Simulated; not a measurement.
A first try at vertical energies of changing the electron count of BeCl, using the program through its Python package.

The script, `ip.py`:
```python
"""Vertical ionisation energy and electron affinity of BeCl."""

import dft as az


def total_energy(molecule, charge=0, unpaired=0):
    calc = molecule.calculation().basis("def2-SVPD").functional("r2scan")
    if charge:
        calc = calc.charge(charge)
    if unpaired:
        calc = calc.spin("collinear", total=unpaired)
    return calc.run(threads=1, pin="off").report["free_energy_ev"]

GEOMETRY = """
Be    0.00000    0.00000    0.00000
Cl    0.00000    0.00000    1.93000
"""

system = az.Crystal.molecule()
for line in GEOMETRY.strip().splitlines():
    symbol, *xyz = line.split()
    system = system.atom(symbol, [float(v) for v in xyz])

# total-energy differences at one geometry
parent = total_energy(system, 0, 1)
cation = total_energy(system, 1, 0)
print(f"E(N)   = {parent:.5f} eV")
print(f"E(N-1) = {cation:.5f} eV  (0 unpaired)")
print(f"vertical ionisation energy {cation - parent:.3f} eV")
other = total_energy(system, 1, 2)
print(f"to the state with 2 unpaired electrons: {other - parent:.3f} eV")
anion = total_energy(system, -1, 0)
print(f"E(N+1) = {anion:.5f} eV  (0 unpaired)")
print(f"vertical electron affinity {parent - anion:.3f} eV" + ("" if anion < parent else " (unbound in this basis)"))
print(f"fundamental gap IP - EA = {cation + anion - 2 * parent:.3f} eV")
```

```console
$ python ip.py
Traceback (most recent call last):
  File "ip.py", line 25, in <module>
    parent = total_energy(system, 0, 1)
  File "ip.py", line 7, in total_energy
    calc = molecule.calculation().basis("def2-SVPD").functional("r2scan")
           ~~~~~~~~~~~~~~~~~~~~~~~~~~~~^^^^^^^^^^^^^
  ...
dft.errors.InputError: .basis: cutoff (an energy: a number in eV, or e.g. 30 * az.Ry) is a number, got 'def2-SVPD'
$ echo $?
1
```
(Library frames cut from the traceback.)

Why does it end like this?

The fault: the basis name must go under gaussian=. The change:

```diff
--- before
+++ after
@@ -6,3 +6,3 @@
 def total_energy(molecule, charge=0, unpaired=0):
-    calc = molecule.calculation().basis("def2-SVPD").functional("r2scan")
+    calc = molecule.calculation().basis(gaussian="def2-SVPD").functional("r2scan")
     if charge:
```

With that change:

Output of `python ip.py`:
```text
E(N)   = -12918.78725 eV
E(N-1) = -12909.68238 eV  (0 unpaired)
vertical ionisation energy 9.105 eV
to the state with 2 unpaired electrons: 12.343 eV
E(N+1) = -12919.74349 eV  (0 unpaired)
vertical electron affinity 0.956 eV
fundamental gap IP - EA = 8.149 eV
```

What to keep in mind:
- Total energies depend on the basis set; only differences at equal settings carry meaning.
- The geometry is a force-field or estimated start, not a minimum of this method, and the basis set is short of its limit. All parts are taken at fixed geometry, without zero-point energy. At an unrelaxed start these energies can be a whole eV from those at the minimum, and a small affinity can change sign.
- The run takes the species as open-shell (spin multiplicity 2), which needn't be its ground state.
- Only the spin states typed were run; another state of an ion can lie lower, by up to an eV or two.
- The spin state was assumed, and another may lie lower.
- Run time: 6.3 s on 1 thread of Arm Neoverse V1 (shared host), peak memory 0.17 GiB.
